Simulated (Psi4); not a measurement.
**B3LYP/def2-QZVPP (density fitting, sweep point 12) run of GaH3Cl− ([GaClH3]-)**

Aim: the vertical ionisation energy of GaH3Cl− ([GaClH3]-) at B3LYP/def2-QZVPP (density fitting, sweep point 12), from 2 runs. 

The results are computed with Psi4 1.11.

## 1. Starting point

GaH3Cl−: 5 atoms, total charge -1, spin state singlet. SMILES: `[H][Ga-]([H])([H])[Cl]`. Geometry: a GFN2-xTB relaxation, a rough one for these elements and not checked as a minimum.

Bond lengths: Ga1–Cl2 2.091 Å, Ga1–H3 1.572 Å, Ga1–H4 1.573 Å, Ga1–H5 1.572 Å. Angles: Cl2–Ga1–H3 109.8°, Cl2–Ga1–H4 109.1°, Cl2–Ga1–H5 109.3°, H3–Ga1–H4 109.5°, H3–Ga1–H5 109.7°, H4–Ga1–H5 109.4°.

## 2. A single-point energy at B3LYP/def2-QZVPP (density fitting, sweep point 12)

Contents of input.inp:

```
memory 1600 mb

molecule molecule1 {
  -1 1
  Ga     0.00519675    -0.00175745    -0.19768425
  Cl     0.01424853    -0.03369382     3.75303388
  H      2.79834424     0.02254443    -1.21072863
  H     -1.41455449     2.43217201    -1.14732832
  H     -1.40321613    -2.41926518    -1.19729268
  units au
  symmetry c1
}

set globals {
  basis                def2-QZVPP
  reference            rks
  puream               true
  scf_type             df
  dft_radial_points    99
  dft_spherical_points 590
}

result, w = energy('b3lyp', return_wfn=True)
```

Run with:

```bash
$ psi4 -i input.inp -o input.out -n 1
```

input.out:

```text
[...]
  Running in c1 symmetry.
[...]
  Nuclear repulsion =  174.280749125555189
[...]
  Multiplicity = 1
[...]
  Nalpha       = 26
  Nbeta        = 26
[...]
    Number of basis functions: 249
[...]
   @DF-RKS iter   1: -2384.18354749733908   -3.35701e-01   1.66472e-02 ADIIS/DIIS
[...]
   @DF-RKS iter  10: -2387.09015177947094   -3.42761e-08   2.92467e-07 DIIS
[...]
    Orbital Energies [Eh]
    ---------------------
    Doubly Occupied:
       1A   -372.313680     2A   -101.302913     3A    -45.676487
       4A    -40.428590     5A    -40.427961     6A    -40.427952
       7A     -9.237128     8A     -6.995462     9A     -6.992162
      10A     -6.992156    11A     -5.261853    12A     -3.546659
      13A     -3.543471    14A     -3.543459    15A     -0.636792
      16A     -0.602570    17A     -0.602554    18A     -0.597325
      19A     -0.597300    20A     -0.575513    21A     -0.265361
      22A     -0.145586    23A     -0.143428    24A     -0.143341
      25A     -0.077773    26A     -0.077183
[...]
  @DF-RKS Final Energy: -2387.09015177947094
   => Energetics <=
    Nuclear Repulsion Energy =            174.2807491255551895
    One-Electron Energy =               -3680.9836488705495867
    Two-Electron Energy =                1203.9238386106526377
    DFT Exchange-Correlation Energy =     -84.3110906451288145
    Empirical Dispersion Energy =           0.0000000000000000
    VV10 Nonlocal Energy =                  0.0000000000000000
    Total Energy =                      -2387.0901517794704887
[...]
 Multipole Moments:
 ------------------------------------------------------------------------------------
     Multipole            Electronic (a.u.)      Nuclear  (a.u.)        Total (a.u.)
 ------------------------------------------------------------------------------------
 L = 1.  Multiply by 2.5417464519 to convert [e a0] to [Debye]
 Dipole X            :          0.0252303           -0.0152881            0.0099422
 Dipole Y            :         -0.0196194            0.0109330           -0.0086864
 Dipole Z            :          0.6059835           -0.2747621            0.3312214
 Magnitude           :                                                    0.3314844
[...]
```

It took 20 s on 1 thread of Intel Xeon 6975P-C (Granite Rapids), shared host; peak memory 1.2 GiB.

## 3. Doublet neutral GaH3Cl, same level

Contents of clgah3.dat:

```
memory 1600 MB

molecule mol {
  0 2
  Ga     0.00519675    -0.00175745    -0.19768425
  Cl     0.01424853    -0.03369382     3.75303388
  H      2.79834424     0.02254443    -1.21072863
  H     -1.41455449     2.43217201    -1.14732832
  H     -1.40321613    -2.41926518    -1.19729268
  units bohr
  symmetry c1
}

set basis def2-QZVPP
set reference uks
set puream true
set scf_type df
set dft_radial_points 99
set dft_spherical_points 590
set maxiter 150

energy("b3lyp")
print_variables()
```

Run with:

```bash
$ psi4 -i clgah3.dat -o clgah3.out -n 1
```

clgah3.out:

```text
[...]
  Running in c1 symmetry.
[...]
  Nuclear repulsion =  174.280749125555189
[...]
  Multiplicity = 2
[...]
  Nalpha       = 26
  Nbeta        = 25
[...]
    Number of basis functions: 249
[...]
   @DF-UKS iter   1: -2384.02771723400156   -1.79871e-01   1.66213e-02 ADIIS/DIIS
[...]
   @DF-UKS iter  19: -2386.92866030608275    3.47563e-09   4.26790e-07 DIIS
[...]
   @S^2 Observed:                7.586409407E-01
[...]
    Orbital Energies [Eh]
    ---------------------
    Alpha Occupied:
       1A   -372.560801     2A   -101.542201     3A    -45.924124
       4A    -40.677144     5A    -40.675434     6A    -40.674775
       7A     -9.474459     8A     -7.234686     9A     -7.231420
      10A     -7.227576    11A     -5.508692    12A     -3.794506
      13A     -3.791324    14A     -3.788159    15A     -0.875158
      16A     -0.853208    17A     -0.847609    18A     -0.844490
      19A     -0.843089    20A     -0.813806    21A     -0.513506
      22A     -0.396132    23A     -0.373321    24A     -0.363855
      25A     -0.337763    26A     -0.304507
    Alpha Virtual:
[...]
  @DF-UKS Final Energy: -2386.92866030608275
   => Energetics <=
    Nuclear Repulsion Energy =            174.2807491255551895
    One-Electron Energy =               -3668.6859366771686837
    Two-Electron Energy =                1191.5491477279153969
    DFT Exchange-Correlation Energy =     -84.0726204823844228
    Empirical Dispersion Energy =           0.0000000000000000
    VV10 Nonlocal Energy =                  0.0000000000000000
    Total Energy =                      -2386.9286603060822927
[...]
 Multipole Moments:
 ------------------------------------------------------------------------------------
     Multipole            Electronic (a.u.)      Nuclear  (a.u.)        Total (a.u.)
 ------------------------------------------------------------------------------------
 L = 1.  Multiply by 2.5417464519 to convert [e a0] to [Debye]
 Dipole X            :         -0.2011431           -0.0152881           -0.2164313
 Dipole Y            :          0.3052934            0.0109330            0.3162264
 Dipole Z            :         -0.0419922           -0.2747621           -0.3167543
 Magnitude           :                                                    0.4971669
[...]
```

Wall time 53 s (1 thread of Intel Xeon 6975P-C (Granite Rapids), shared host); peak memory 1.2 GiB.

## 4. Summary of results

At B3LYP/def2-QZVPP (density fitting, sweep point 12):

| quantity | value |
| --- | --- |
| singlet GaH3Cl−: total energy | -2387.09015 Eh |
| singlet GaH3Cl−: HOMO energy | -2.10 eV |
| singlet GaH3Cl−: LUMO energy | 4.61 eV |
| singlet GaH3Cl−: HOMO–LUMO gap (to an unbound level, set by the basis) | 6.71 eV |
| doublet neutral GaH3Cl: total energy | -2386.92866 Eh |
| doublet neutral GaH3Cl: dipole moment | 1.26 D |
| doublet neutral GaH3Cl: HOMO energy (highest over α and β) | -7.81 eV |
| doublet neutral GaH3Cl: LUMO energy (lowest over α and β) | -6.70 eV |
| doublet neutral GaH3Cl: ⟨S²⟩ | 0.759 |
| vertical detachment energy (to the doublet neutral) | 4.394 eV |

Removing an electron at fixed nuclei costs 4.39 eV (424 kJ/mol). The negative HOMO energy of the first species, 2.10 eV, lies 2.29 eV below that difference.
